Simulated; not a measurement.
I need vertical energies of changing the electron count of CH₆SSiSn, SMILES S=C[SiH2][SnH3]. Use the program's Python interface. Use (for the species named): B3LYP, def2-SVPD basis, multiplicity 1.

| atom | x (Å) | y (Å) | z (Å) |
| --- | --- | --- | --- |
| S | -2.3428 | 0.6384 | -0.8846 |
| C | -1.0907 | 0.5933 | -1.4849 |
| Si | 0.3820 | 0.7953 | -0.4487 |
| Sn | 0.5582 | -1.0179 | 1.2932 |
| H | -0.9813 | 0.4237 | -2.5683 |
| H | 0.3816 | 2.1203 | 0.2297 |
| H | 1.6412 | 0.7073 | -1.2763 |
| H | 0.5803 | -2.5676 | 0.4902 |
| H | -0.9525 | -0.9177 | 2.3293 |
| H | 1.9070 | -0.8262 | 2.3234 |

The script, `ip.py`:
```python
"""Vertical ionisation energy and electron affinity of CH6SSiSn."""

from dataclasses import dataclass

import dft as az


@dataclass(frozen=True)
class Settings:
    basis_set: str = "def2-SVPD"
    functional: str = "B3LYP"


cfg = Settings()


def single_point(molecule, charge=0, unpaired=0):
    calc = (
        molecule.calculation()
        .basis(gaussian=cfg.basis_set)  # atom-centred Gaussian functions
        .functional(cfg.functional)
    )
    if charge:
        calc = calc.charge(charge)
    if unpaired:
        calc = calc.spin("collinear", total=unpaired)
    return calc.run().report["free_energy_ev"]

system = (
    az.Crystal.molecule()
    .atom("S", (-2.3428, 0.6384, -0.8846))
    .atom("C", (-1.0907, 0.5933, -1.4849))
    .atom("Si", (0.382, 0.7953, -0.4487))
    .atom("Sn", (0.5582, -1.0179, 1.2932))
    .atom("H", (-0.9813, 0.4237, -2.5683))
    .atom("H", (0.3816, 2.1203, 0.2297))
    .atom("H", (1.6412, 0.7073, -1.2763))
    .atom("H", (0.5803, -2.5676, 0.4902))
    .atom("H", (-0.9525, -0.9177, 2.3293))
    .atom("H", (1.907, -0.8262, 2.3234))
)

# total-energy differences at one geometry
parent = single_point(system, 0, 0)
cation = single_point(system, 1, 1)
print(f"E(N)   = {parent:.5f} eV")
print(f"E(N-1) = {cation:.5f} eV  (1 unpaired)")
print(f"vertical ionisation energy {cation - parent:.3f} eV")
anion = single_point(system, -1, 1)
print(f"E(N+1) = {anion:.5f} eV  (1 unpaired)")
print(f"vertical electron affinity {parent - anion:.3f} eV" + ("" if anion < parent else " (unbound in this basis)"))
print(f"fundamental gap IP - EA = {cation + anion - 2 * parent:.3f} eV")
```

Output of `python ip.py`:
```text
E(N)   = -25672.26543 eV
E(N-1) = -25663.94524 eV  (1 unpaired)
vertical ionisation energy 8.320 eV
E(N+1) = -25672.90270 eV  (1 unpaired)
vertical electron affinity 0.637 eV
fundamental gap IP - EA = 7.683 eV
```

At this unrelaxed geometry removing an electron costs 8.32 eV and adding one releases 0.64 eV.

Notes:
- Total energies depend on the basis set; only differences at equal settings carry meaning.
- The geometry is a force-field or estimated start, not a minimum of this method, and the basis set is short of its limit. All parts are taken at fixed geometry, without zero-point energy. At an unrelaxed start these energies can be a whole eV from those at the minimum, and a small affinity can change sign.
- def2 sets replace the cores of elements past krypton by effective core potentials.
- b3lyp holds the VWN-RPA fit, as in Gaussian; the form of ORCA and Turbomole is b3lyp5.
- The whole script took 51 s on 1 thread of Arm Neoverse V1, on a shared host, peak memory 0.61 GiB.
